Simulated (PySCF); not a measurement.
# CH₅ClO₂Si: core binding energies at several levels of theory

Aim: compute the core binding energies of CH₅ClO₂Si (`O[SiH](O)CCl`) at several levels, and see how far they spread and what each costs.

Programs: PySCF 2.14.0, with density-fitted response routines of our own. Each step states its level of theory. These are calculated values for one molecule in the gas phase, unless marked as measured. Atoms are numbered from 0 throughout.

**1. Starting geometry**

10 atoms, charge 0, multiplicity 1; geometry from: GFN2-xTB. The atoms were then displaced at random by about 0.01 Å, so the start is not that level's minimum.

Bonds of the start (Å): O0–Si1 1.63, Si1–O2 1.64, Si1–C3 1.93, C3–Cl4 1.77, O0–H5 0.97, Si1–H6 1.46, O2–H7 0.97, C3–H8 1.12, C3–H9 1.06.

**2. Optimising the geometry at PBE0-D3(BJ)/def2-SVP**

What the job is given:

```
{"job": {"xc": "PBE0", "basis": "def2-SVP", "d3": "d3bj", "grid": 1, "shake": 0.01, "kind": "geom"}, "charge": 0, "multiplicity": 1}
O     -0.797120    -1.715520    -0.239810
Si    -0.248600    -0.216960    -0.559720
O     -1.506490     0.825560    -0.468990
C      1.071630     0.115220     0.812090
Cl     1.539820     1.818520     0.750650
H     -1.673280    -1.948050    -0.584940
H      0.397290    -0.137580    -1.870230
H     -1.310890     1.771140    -0.402350
H      0.637650    -0.055110     1.831670
H      1.940420    -0.478160     0.710580
```

Launch:

```console
OMP_NUM_THREADS=1 python probes_run.py task.json out
```

This one command runs all jobs of the session in turn.

Output:

```text
step   0  E = -940.48530736  max force = 0.045883
step   1  E = -940.48941108  max force = 0.007323
step   2  E = -940.48975206  max force = 0.001508
step   3  E = -940.48979481  max force = 0.000485
step   4  E = -940.48980875  max force = 0.000703
step   5  E = -940.48981353  max force = 0.000363
optimisation converged
```

Run time: 24 s. Hardware: 1 thread of Arm Neoverse V1, shared host; peak memory 0.43 GiB.

The steps of the relaxation:

| step | energy from step 0 (eV) | largest force component (eV/Å) |
| --- | --- | --- |
| 0 | 0.0000 | 2.3594 |
| 1 | -0.1117 | 0.3766 |
| 2 | -0.1209 | 0.0775 |
| 3 | -0.1221 | 0.0249 |
| 4 | -0.1225 | 0.0361 |
| 5 | -0.1226 | 0.0187 |

Distances of close pairs at the start and the end, largest changes first:

| bond | before (Å) | after (Å) | change (Å) |
| --- | --- | --- | --- |
| Si1–C3 | 1.933 | 1.880 | -0.053 |
| C3–H9 | 1.057 | 1.099 | +0.042 |
| C3–Cl4 | 1.768 | 1.801 | +0.033 |
| Si1–H6 | 1.463 | 1.491 | +0.028 |
| O0–Si1 | 1.628 | 1.653 | +0.025 |
| C3–H8 | 1.121 | 1.100 | -0.021 |
| Si1–O2 | 1.636 | 1.656 | +0.020 |
| O0–H5 | 0.970 | 0.961 | -0.009 |

The final coordinates are the input of the step that follows.

| at the end point | value |
| --- | --- |
| point group (found at 0.08 Å tolerance) | C1 |
| rotational constants (GHz, main isotopes) | 6.351, 1.757, 1.472 |
| dipole moment (D) | 0.85 |

**3. X-ray photoelectron lines: SCAN, X2C**

What the job is given:

```
{"job": {"kind": "xps"}, "charge": 0, "multiplicity": 1}
O     -0.769708    -1.743662    -0.361200
Si    -0.175646    -0.213457    -0.552635
O     -1.437379     0.858855    -0.593979
C      0.879564     0.137171     0.962700
Cl     1.305111     1.885715     0.899021
H     -1.340980    -2.092719    -1.050900
H      0.657845    -0.104254    -1.784445
H     -1.196212     1.771431    -0.399793
H      0.326043    -0.040074     1.896232
H      1.815728    -0.436999     0.997275
```

Method: delta-SCF UKS SCAN, pcX-2 on the ionised atom, pcseg-1 elsewhere, spin-free X2C.

Output:

```text
ground state, core basis on atom 0 (O), 134 functions
  cycle   1  E = -943.03209351  |g| = 1.04e+00
  cycle   2  E = -942.52301231  |g| = 1.93e+00
  cycle   3  E = -943.21905593  |g| = 1.45e-01
  cycle   4  E = -943.22304922  |g| = 7.02e-02
  cycle   5  E = -943.22402344  |g| = 2.54e-02
  cycle   6  E = -943.22414143  |g| = 7.62e-03
  cycle   7  E = -943.22415194  |g| = 3.11e-03
  cycle   8  E = -943.22415710  |g| = 1.05e-03
  cycle   9  E = -943.22415411  |g| = 1.34e-04
  E(ground) = -943.26553020 Eh
hole in O 1s of atom 0
  cycle   1  E = -922.60890963  |g| = 2.22e+00
  cycle   2  E = -920.03858663  |g| = 2.60e+00
  cycle   3  E = -923.03199272  |g| = 7.78e-01
  cycle   4  E = -923.38598071  |g| = 2.40e-01
  cycle   5  E = -923.40683060  |g| = 1.35e-01
  cycle   6  E = -923.41596388  |g| = 5.32e-02
  cycle   7  E = -923.41744688  |g| = 7.89e-03
  cycle   8  E = -923.41747028  |g| = 4.20e-03
  cycle   9  E = -923.41747597  |g| = 1.77e-03
  cycle  10  E = -923.41747839  |g| = 3.66e-04
  E(ion) = -923.45858096 Eh   <S^2> = 0.7613   hole on atom = 1.000   binding energy = 538.975 eV
ground state, core basis on atom 1 (Si), 145 functions
  cycle   1  E = -943.30102607  |g| = 2.98e-01
  cycle   2  E = -943.29951505  |g| = 1.26e-01
  cycle   3  E = -943.29839656  |g| = 1.43e-01
  cycle   4  E = -943.30214111  |g| = 1.66e-02
  cycle   5  E = -943.30218384  |g| = 2.54e-03
  cycle   6  E = -943.30218514  |g| = 8.38e-04
  cycle   7  E = -943.30218634  |g| = 1.62e-04
  E(ground) = -943.30496583 Eh
hole in Si 1s of atom 1
  cycle   1  E = -874.33631739  |g| = 4.35e+00
  cycle   2  E = -874.36911319  |g| = 2.21e+00
  cycle   3  E = -874.92043347  |g| = 9.63e-01
  cycle   4  E = -875.31929576  |g| = 3.98e-01
  cycle   5  E = -875.36984473  |g| = 1.46e-01
  cycle   6  E = -875.37979253  |g| = 2.35e-02
  cycle   7  E = -875.37998691  |g| = 1.13e-02
  cycle   8  E = -875.38003590  |g| = 6.03e-03
  cycle   9  E = -875.38004873  |g| = 1.80e-03
  cycle  10  E = -875.38005067  |g| = 2.98e-04
  E(ion) = -875.38987707 Eh   <S^2> = 0.7521   hole on atom = 1.000   binding energy = 1848.064 eV
hole in Si 2p of atom 1
  cycle   1  E = -939.00176948  |g| = 1.24e+00
  cycle   2  E = -938.82741690  |g| = 1.19e+00
  cycle   3  E = -939.24414201  |g| = 4.02e-01
  cycle   4  E = -939.30963675  |g| = 1.40e-01
  cycle   5  E = -939.31610424  |g| = 4.67e-02
  cycle   6  E = -939.31716937  |g| = 8.70e-03
  cycle   7  E = -939.31720142  |g| = 4.95e-03
  cycle   8  E = -939.31720983  |g| = 2.45e-03
  cycle   9  E = -939.31721222  |g| = 3.64e-04
  E(ion) = -939.33018791 Eh   <S^2> = 0.7519   hole on atom = 1.003   binding energy = 108.159 eV
  2p3/2 = 107.982 eV   2p1/2 = 108.608 eV
ground state, core basis on atom 3 (C), 134 functions
  cycle   1  E = -943.19452197  |g| = 6.79e-02
  cycle   2  E = -943.19436521  |g| = 4.96e-02
  cycle   3  E = -943.19469551  |g| = 3.04e-02
  cycle   4  E = -943.19486138  |g| = 6.00e-03
  cycle   5  E = -943.19487140  |g| = 7.19e-04
  cycle   6  E = -943.19486789  |g| = 3.49e-04
  E(ground) = -943.23822854 Eh
hole in C 1s of atom 3
  cycle   1  E = -931.89545656  |g| = 1.51e+00
  cycle   2  E = -929.54655934  |g| = 2.40e+00
  cycle   3  E = -932.18130304  |g| = 7.81e-01
  cycle   4  E = -932.40857721  |g| = 3.84e-01
  cycle   5  E = -932.46372581  |g| = 1.14e-01
  cycle   6  E = -932.46854373  |g| = 3.35e-02
  cycle   7  E = -932.46902602  |g| = 1.10e-02
  cycle   8  E = -932.46909020  |g| = 6.86e-03
  cycle   9  E = -932.46911384  |g| = 2.89e-03
  cycle  10  E = -932.46912350  |g| = 1.68e-03
  cycle  11  E = -932.46912753  |g| = 5.26e-04
  cycle  12  E = -932.46912623  |g| = 1.33e-04
  E(ion) = -932.50825395 Eh   <S^2> = 0.7797   hole on atom = 1.000   binding energy = 291.977 eV
ground state, core basis on atom 4 (Cl), 145 functions
  cycle   1  E = -943.37614516  |g| = 4.87e-01
  cycle   2  E = -943.37630120  |g| = 4.66e-02
  cycle   3  E = -943.37628504  |g| = 3.38e-02
  cycle   4  E = -943.37642985  |g| = 7.62e-03
  cycle   5  E = -943.37644004  |g| = 2.57e-03
  cycle   6  E = -943.37644093  |g| = 2.24e-04
  E(ground) = -943.40644028 Eh
hole in Cl 1s of atom 4
  cycle   1  E = -838.17054075  |g| = 5.47e+00
  cycle   2  E = -836.94382085  |g| = 2.55e+00
  cycle   3  E = -827.39080514  |g| = 3.57e+00
  cycle   4  E = -839.18729257  |g| = 7.16e-01
  cycle   5  E = -839.28311853  |g| = 5.02e-01
  cycle   6  E = -839.39962336  |g| = 1.24e-01
  cycle   7  E = -839.40691931  |g| = 5.04e-02
  cycle   8  E = -839.40769772  |g| = 2.56e-02
  cycle   9  E = -839.40796384  |g| = 4.70e-03
  cycle  10  E = -839.40796877  |g| = 3.18e-03
  cycle  11  E = -839.40797251  |g| = 5.23e-04
  cycle  12  E = -839.40797226  |g| = 7.91e-05
  E(ion) = -839.44525160 Eh   <S^2> = 0.7526   hole on atom = 1.000   binding energy = 2828.928 eV
hole in Cl 2p of atom 4
  cycle   1  E = -935.30604662  |g| = 1.70e+00
  cycle   2  E = -933.58977019  |g| = 1.83e+00
  cycle   3  E = -935.04855337  |g| = 1.23e+00
  cycle   4  E = -935.70542286  |g| = 3.12e-01
  cycle   5  E = -935.75645383  |g| = 1.39e-01
  cycle   6  E = -935.76421824  |g| = 4.09e-02
  cycle   7  E = -935.76483843  |g| = 2.15e-02
  cycle   8  E = -935.76501667  |g| = 6.07e-03
  cycle   9  E = -935.76502906  |g| = 1.77e-03
  cycle  10  E = -935.76502957  |g| = 6.44e-04
  cycle  11  E = -935.76503135  |g| = 9.80e-05
  E(ion) = -935.80242126 Eh   <S^2> = 0.7518   hole on atom = 1.001   binding energy = 206.916 eV
  2p3/2 = 206.317 eV   2p1/2 = 207.972 eV
```

Run time: 31 s. Hardware: 1 thread of Arm Neoverse V1, shared host; peak memory 0.46 GiB.

The holes in one table. −ε is the ground-state orbital energy:

| hole | stands for | environment | ΔSCF (eV; 2p as the shell's mean) | −ε (eV) | ⟨S²⟩ |
| --- | --- | --- | --- | --- | --- |
| O1s on O0 | O0, O2 | oxygen bonded to Si, H | 538.97 | 517.0 | 0.761 |
| Si1s on Si1 | Si1 | silicon bonded to C, 2 O, H | 1848.06 | 1794.5 | 0.752 |
| Si2p on Si1 | Si1 | silicon bonded to C, 2 O, H | 108.19 | 97.1 | 0.752 |
| C1s on C3 | C3 | sp3 CH2 bonded to Cl and Si | 291.98 | 275.1 | 0.780 |
| Cl1s on Cl4 | Cl4 | chlorine bonded to C | 2828.93 | 2763.7 | 0.753 |
| Cl2p on Cl4 | Cl4 | chlorine bonded to C | 206.87 | 193.6 | 0.752 |

Each hole run stands for the others of its class of like atoms.

With the spin-orbit splitting: Si1 2p3/2 107.98, 2p1/2 108.61 eV; Cl4 2p3/2 206.32, 2p1/2 207.97 eV. The table gives each 2p level as the mean over the whole 2p shell (two parts 2p3/2, one part 2p1/2), which differs a little from the single hole in the log.

**4. Core-electron binding energies: B3LYP, X2C**

The job, as its differences from that of step 3:

```diff
@@ -1,2 +1,2 @@
-{"job": {"kind": "xps"}, "charge": 0, "multiplicity": 1}
+{"job": {"kind": "xps", "xc": "B3LYP"}, "charge": 0, "multiplicity": 1}
 O     -0.769708    -1.743662    -0.361200
```

Method: delta-SCF UKS B3LYP, pcX-2 on the ionised atom, pcseg-1 elsewhere, spin-free X2C.

Output:

```text
ground state, core basis on atom 0 (O), 134 functions
  cycle   1  E = -943.11100321  |g| = 1.02e+00
  cycle   2  E = -942.73937120  |g| = 1.73e+00
  cycle   3  E = -943.29518915  |g| = 9.53e-02
  cycle   4  E = -943.29702575  |g| = 4.36e-02
  cycle   5  E = -943.29742844  |g| = 1.50e-02
  cycle   6  E = -943.29746772  |g| = 3.97e-03
  cycle   7  E = -943.29747372  |g| = 8.57e-04
  cycle   8  E = -943.29747287  |g| = 3.65e-04
  E(ground) = -943.29726942 Eh
hole in O 1s of atom 0
  cycle   1  E = -922.69663254  |g| = 2.23e+00
  cycle   2  E = -921.34654005  |g| = 2.44e+00
  cycle   3  E = -923.32107937  |g| = 5.41e-01
  cycle   4  E = -923.46879792  |g| = 2.23e-01
  cycle   5  E = -923.49601214  |g| = 6.81e-02
  cycle   6  E = -923.49793667  |g| = 3.26e-02
  cycle   7  E = -923.49847902  |g| = 5.39e-03
  cycle   8  E = -923.49849211  |g| = 2.71e-03
  cycle   9  E = -923.49849478  |g| = 1.12e-03
  cycle  10  E = -923.49849527  |g| = 2.71e-04
  E(ion) = -923.49834178 Eh   <S^2> = 0.7565   hole on atom = 1.000   binding energy = 538.756 eV
ground state, core basis on atom 1 (Si), 145 functions
  cycle   1  E = -943.34830352  |g| = 1.73e-01
  cycle   2  E = -943.34820591  |g| = 7.17e-02
  cycle   3  E = -943.34836674  |g| = 5.77e-02
  cycle   4  E = -943.34893545  |g| = 1.30e-02
  cycle   5  E = -943.34896402  |g| = 1.17e-03
  cycle   6  E = -943.34896392  |g| = 3.72e-04
  E(ground) = -943.34909735 Eh
hole in Si 1s of atom 1
  cycle   1  E = -874.42260914  |g| = 4.39e+00
  cycle   2  E = -874.68476541  |g| = 2.06e+00
  cycle   3  E = -875.20165702  |g| = 7.92e-01
  cycle   4  E = -875.43608359  |g| = 3.48e-01
  cycle   5  E = -875.47787145  |g| = 9.91e-02
  cycle   6  E = -875.48242146  |g| = 1.12e-02
  cycle   7  E = -875.48247656  |g| = 4.53e-03
  cycle   8  E = -875.48248626  |g| = 1.37e-03
  cycle   9  E = -875.48248703  |g| = 4.35e-04
  E(ion) = -875.48261358 Eh   <S^2> = 0.7516   hole on atom = 1.000   binding energy = 1846.741 eV
hole in Si 2p of atom 1
  cycle   1  E = -939.05745314  |g| = 1.23e+00
  cycle   2  E = -939.01219911  |g| = 1.06e+00
  cycle   3  E = -939.33282407  |g| = 3.12e-01
  cycle   4  E = -939.37000882  |g| = 1.06e-01
  cycle   5  E = -939.37377133  |g| = 3.09e-02
  cycle   6  E = -939.37423777  |g| = 4.59e-03
  cycle   7  E = -939.37425090  |g| = 1.05e-03
  cycle   8  E = -939.37425027  |g| = 7.95e-04
  cycle   9  E = -939.37424983  |g| = 1.79e-04
  E(ion) = -939.37439080 Eh   <S^2> = 0.7520   hole on atom = 1.002   binding energy = 108.157 eV
  2p3/2 = 107.981 eV   2p1/2 = 108.602 eV
ground state, core basis on atom 3 (C), 134 functions
  cycle   1  E = -943.26811603  |g| = 5.13e-02
  cycle   2  E = -943.26791124  |g| = 4.55e-02
  cycle   3  E = -943.26828632  |g| = 1.90e-02
  cycle   4  E = -943.26835906  |g| = 2.92e-03
  cycle   5  E = -943.26836066  |g| = 5.85e-04
  cycle   6  E = -943.26836048  |g| = 1.98e-04
  E(ground) = -943.26780480 Eh
hole in C 1s of atom 3
  cycle   1  E = -931.97359192  |g| = 1.51e+00
  cycle   2  E = -931.10336581  |g| = 1.96e+00
  cycle   3  E = -932.47387188  |g| = 3.75e-01
  cycle   4  E = -932.52625889  |g| = 1.69e-01
  cycle   5  E = -932.53843245  |g| = 5.88e-02
  cycle   6  E = -932.53968646  |g| = 1.25e-02
  cycle   7  E = -932.53976801  |g| = 2.97e-03
  cycle   8  E = -932.53977516  |g| = 2.00e-03
  cycle   9  E = -932.53977686  |g| = 8.73e-04
  cycle  10  E = -932.53977808  |g| = 2.55e-04
  E(ion) = -932.53917706 Eh   <S^2> = 0.7633   hole on atom = 1.000   binding energy = 291.941 eV
ground state, core basis on atom 4 (Cl), 145 functions
  cycle   1  E = -943.45136924  |g| = 2.65e-01
  cycle   2  E = -943.45147702  |g| = 4.72e-02
  cycle   3  E = -943.45144187  |g| = 3.51e-02
  cycle   4  E = -943.45164543  |g| = 1.04e-02
  cycle   5  E = -943.45167127  |g| = 1.81e-03
  cycle   6  E = -943.45167057  |g| = 3.09e-04
  E(ground) = -943.45127818 Eh
hole in Cl 1s of atom 4
  cycle   1  E = -838.33602063  |g| = 5.52e+00
  cycle   2  E = -838.17102406  |g| = 2.39e+00
  cycle   3  E = -838.78272470  |g| = 1.32e+00
  cycle   4  E = -839.54672310  |g| = 2.89e-01
  cycle   5  E = -839.56431417  |g| = 1.89e-01
  cycle   6  E = -839.57760342  |g| = 2.29e-02
  cycle   7  E = -839.57781893  |g| = 7.53e-03
  cycle   8  E = -839.57783594  |g| = 4.10e-03
  cycle   9  E = -839.57784324  |g| = 7.08e-04
  cycle  10  E = -839.57784397  |g| = 2.79e-04
  E(ion) = -839.57745546 Eh   <S^2> = 0.7512   hole on atom = 1.000   binding energy = 2826.551 eV
hole in Cl 2p of atom 4
  cycle   1  E = -935.40152290  |g| = 1.66e+00
  cycle   2  E = -935.44888155  |g| = 1.22e+00
  cycle   3  E = -935.83844063  |g| = 2.04e-01
  cycle   4  E = -935.85252004  |g| = 1.26e-01
  cycle   5  E = -935.85798633  |g| = 3.79e-02
  cycle   6  E = -935.85857323  |g| = 6.52e-03
  cycle   7  E = -935.85859325  |g| = 1.94e-03
  cycle   8  E = -935.85859514  |g| = 7.15e-04
  cycle   9  E = -935.85859463  |g| = 3.43e-04
  E(ion) = -935.85820341 Eh   <S^2> = 0.7529   hole on atom = 1.001   binding energy = 206.618 eV
  2p3/2 = 205.906 eV   2p1/2 = 207.564 eV
```

Run time: 38 s. Hardware: 1 thread of Arm Neoverse V1, shared host; peak memory 0.53 GiB.

The holes in one table. −ε is the ground-state orbital energy:

| hole | stands for | environment | ΔSCF (eV; 2p as the shell's mean) | −ε (eV) | ⟨S²⟩ |
| --- | --- | --- | --- | --- | --- |
| O1s on O0 | O0, O2 | oxygen bonded to Si, H | 538.76 | 521.2 | 0.757 |
| Si1s on Si1 | Si1 | silicon bonded to C, 2 O, H | 1846.74 | 1803.9 | 0.752 |
| Si2p on Si1 | Si1 | silicon bonded to C, 2 O, H | 108.19 | 99.7 | 0.752 |
| C1s on C3 | C3 | sp3 CH2 bonded to Cl and Si | 291.94 | 278.4 | 0.763 |
| Cl1s on Cl4 | Cl4 | chlorine bonded to C | 2826.55 | 2772.2 | 0.751 |
| Cl2p on Cl4 | Cl4 | chlorine bonded to C | 206.46 | 196.4 | 0.753 |

Each hole run stands for the others of its class of like atoms.

With the spin-orbit splitting: Si1 2p3/2 107.98, 2p1/2 108.60 eV; Cl4 2p3/2 205.91, 2p1/2 207.56 eV. The table gives each 2p level as the mean over the whole 2p shell (two parts 2p3/2, one part 2p1/2), which differs a little from the single hole in the log.

**5. X-ray photoelectron lines: PBE0, X2C**

The job, as its differences from that of step 4:

```diff
@@ -1,2 +1,2 @@
-{"job": {"kind": "xps", "xc": "B3LYP"}, "charge": 0, "multiplicity": 1}
+{"job": {"kind": "xps", "xc": "PBE0"}, "charge": 0, "multiplicity": 1}
 O     -0.769708    -1.743662    -0.361200
```

Method: delta-SCF UKS PBE0, pcX-2 on the ionised atom, pcseg-1 elsewhere, spin-free X2C.

Output:

```text
ground state, core basis on atom 0 (O), 134 functions
  cycle   1  E = -942.61392866  |g| = 9.30e-01
  cycle   2  E = -942.38376752  |g| = 1.45e+00
  cycle   3  E = -942.76910754  |g| = 7.32e-02
  cycle   4  E = -942.77023069  |g| = 2.78e-02
  cycle   5  E = -942.77039464  |g| = 1.05e-02
  cycle   6  E = -942.77041659  |g| = 2.70e-03
  cycle   7  E = -942.77041826  |g| = 5.84e-04
  cycle   8  E = -942.77041930  |g| = 2.18e-04
  E(ground) = -942.77049959 Eh
hole in O 1s of atom 0
  cycle   1  E = -922.18542533  |g| = 2.23e+00
  cycle   2  E = -922.05267408  |g| = 1.97e+00
  cycle   3  E = -922.96955665  |g| = 2.67e-01
  cycle   4  E = -922.98725200  |g| = 8.67e-02
  cycle   5  E = -922.99031892  |g| = 2.97e-02
  cycle   6  E = -922.99063164  |g| = 7.61e-03
  cycle   7  E = -922.99066191  |g| = 1.51e-03
  cycle   8  E = -922.99066212  |g| = 4.84e-04
  E(ion) = -922.99075308 Eh   <S^2> = 0.7576   hole on atom = 1.000   binding energy = 538.234 eV
ground state, core basis on atom 1 (Si), 145 functions
  cycle   1  E = -942.82076388  |g| = 2.16e-01
  cycle   2  E = -942.82049411  |g| = 7.63e-02
  cycle   3  E = -942.82043670  |g| = 7.51e-02
  cycle   4  E = -942.82144879  |g| = 9.18e-03
  cycle   5  E = -942.82146281  |g| = 9.67e-04
  cycle   6  E = -942.82146121  |g| = 3.18e-04
  E(ground) = -942.82177507 Eh
hole in Si 1s of atom 1
  cycle   1  E = -873.92678890  |g| = 4.39e+00
  cycle   2  E = -874.31568651  |g| = 1.92e+00
  cycle   3  E = -874.76891534  |g| = 7.01e-01
  cycle   4  E = -874.95329871  |g| = 2.95e-01
  cycle   5  E = -874.98390971  |g| = 7.83e-02
  cycle   6  E = -874.98673492  |g| = 8.25e-03
  cycle   7  E = -874.98676463  |g| = 3.37e-03
  cycle   8  E = -874.98676938  |g| = 1.07e-03
  cycle   9  E = -874.98677016  |g| = 3.33e-04
  E(ion) = -874.98710398 Eh   <S^2> = 0.7517   hole on atom = 1.000   binding energy = 1845.875 eV
hole in Si 2p of atom 1
  cycle   1  E = -938.54357853  |g| = 1.23e+00
  cycle   2  E = -938.55370764  |g| = 9.80e-01
  cycle   3  E = -938.82591069  |g| = 2.82e-01
  cycle   4  E = -938.85657473  |g| = 9.00e-02
  cycle   5  E = -938.85930734  |g| = 2.63e-02
  cycle   6  E = -938.85964352  |g| = 3.45e-03
  cycle   7  E = -938.85965032  |g| = 1.02e-03
  cycle   8  E = -938.85964994  |g| = 7.18e-04
  cycle   9  E = -938.85965097  |g| = 1.80e-04
  E(ion) = -938.85999427 Eh   <S^2> = 0.7525   hole on atom = 1.003   binding energy = 107.806 eV
  2p3/2 = 107.630 eV   2p1/2 = 108.249 eV
ground state, core basis on atom 3 (C), 134 functions
  cycle   1  E = -942.74181687  |g| = 6.41e-02
  cycle   2  E = -942.74169014  |g| = 3.95e-02
  cycle   3  E = -942.74188619  |g| = 2.63e-02
  cycle   4  E = -942.74203005  |g| = 2.30e-03
  cycle   5  E = -942.74203063  |g| = 4.67e-04
  E(ground) = -942.74178849 Eh
hole in C 1s of atom 3
  cycle   1  E = -931.46465723  |g| = 1.51e+00
  cycle   2  E = -930.77012127  |g| = 1.83e+00
  cycle   3  E = -931.97018424  |g| = 3.57e-01
  cycle   4  E = -932.02082375  |g| = 1.42e-01
  cycle   5  E = -932.02956921  |g| = 4.85e-02
  cycle   6  E = -932.03043260  |g| = 1.04e-02
  cycle   7  E = -932.03049686  |g| = 2.80e-03
  cycle   8  E = -932.03050401  |g| = 2.01e-03
  cycle   9  E = -932.03050844  |g| = 8.97e-04
  cycle  10  E = -932.03050942  |g| = 2.50e-04
  E(ion) = -932.03023863 Eh   <S^2> = 0.7680   hole on atom = 1.000   binding energy = 291.476 eV
ground state, core basis on atom 4 (Cl), 145 functions
  cycle   1  E = -942.92531354  |g| = 3.25e-01
  cycle   2  E = -942.92538489  |g| = 4.00e-02
  cycle   3  E = -942.92531015  |g| = 3.52e-02
  cycle   4  E = -942.92554667  |g| = 8.33e-03
  cycle   5  E = -942.92556164  |g| = 1.30e-03
  cycle   6  E = -942.92556165  |g| = 2.80e-04
  E(ground) = -942.92530787 Eh
hole in Cl 1s of atom 4
  cycle   1  E = -837.83116436  |g| = 5.51e+00
  cycle   2  E = -838.48702401  |g| = 1.99e+00
  cycle   3  E = -838.94340521  |g| = 5.78e-01
  cycle   4  E = -839.05555885  |g| = 1.98e-01
  cycle   5  E = -839.07166900  |g| = 6.87e-02
  cycle   6  E = -839.07352285  |g| = 1.26e-02
  cycle   7  E = -839.07357543  |g| = 5.83e-03
  cycle   8  E = -839.07358996  |g| = 8.71e-04
  cycle   9  E = -839.07359008  |g| = 2.81e-04
  E(ion) = -839.07334732 Eh   <S^2> = 0.7513   hole on atom = 1.000   binding energy = 2825.956 eV
hole in Cl 2p of atom 4
  cycle   1  E = -934.88155815  |g| = 1.65e+00
  cycle   2  E = -935.03051853  |g| = 1.10e+00
  cycle   3  E = -935.32712461  |g| = 1.52e-01
  cycle   4  E = -935.33534900  |g| = 8.76e-02
  cycle   5  E = -935.33847907  |g| = 2.39e-02
  cycle   6  E = -935.33870472  |g| = 5.52e-03
  cycle   7  E = -935.33871726  |g| = 1.48e-03
  cycle   8  E = -935.33871932  |g| = 5.19e-04
  cycle   9  E = -935.33871848  |g| = 2.16e-04
  E(ion) = -935.33846961 Eh   <S^2> = 0.7534   hole on atom = 1.001   binding energy = 206.448 eV
  2p3/2 = 205.741 eV   2p1/2 = 207.394 eV
```

Wall time 36 s (1 thread of Arm Neoverse V1, shared host); peak memory 0.52 GiB.

Binding energies by hole, beside the orbital energy of the ground state; the difference holds orbital relaxation and, for a density functional, its self-interaction error:

| hole | stands for | environment | ΔSCF (eV; 2p as the shell's mean) | −ε (eV) | ⟨S²⟩ |
| --- | --- | --- | --- | --- | --- |
| O1s on O0 | O0, O2 | oxygen bonded to Si, H | 538.23 | 523.3 | 0.758 |
| Si1s on Si1 | Si1 | silicon bonded to C, 2 O, H | 1845.88 | 1807.7 | 0.752 |
| Si2p on Si1 | Si1 | silicon bonded to C, 2 O, H | 107.84 | 100.4 | 0.753 |
| C1s on C3 | C3 | sp3 CH2 bonded to Cl and Si | 291.48 | 279.9 | 0.768 |
| Cl1s on Cl4 | Cl4 | chlorine bonded to C | 2825.96 | 2777.3 | 0.751 |
| Cl2p on Cl4 | Cl4 | chlorine bonded to C | 206.29 | 197.7 | 0.753 |

Each hole run stands for the others of its class of like atoms.

With the spin-orbit splitting: Si1 2p3/2 107.63, 2p1/2 108.25 eV; Cl4 2p3/2 205.74, 2p1/2 207.39 eV. The table gives each 2p level as the mean over the whole 2p shell (two parts 2p3/2, one part 2p1/2), which differs a little from the single hole in the log.

(Part 1 of 3 ends here.)
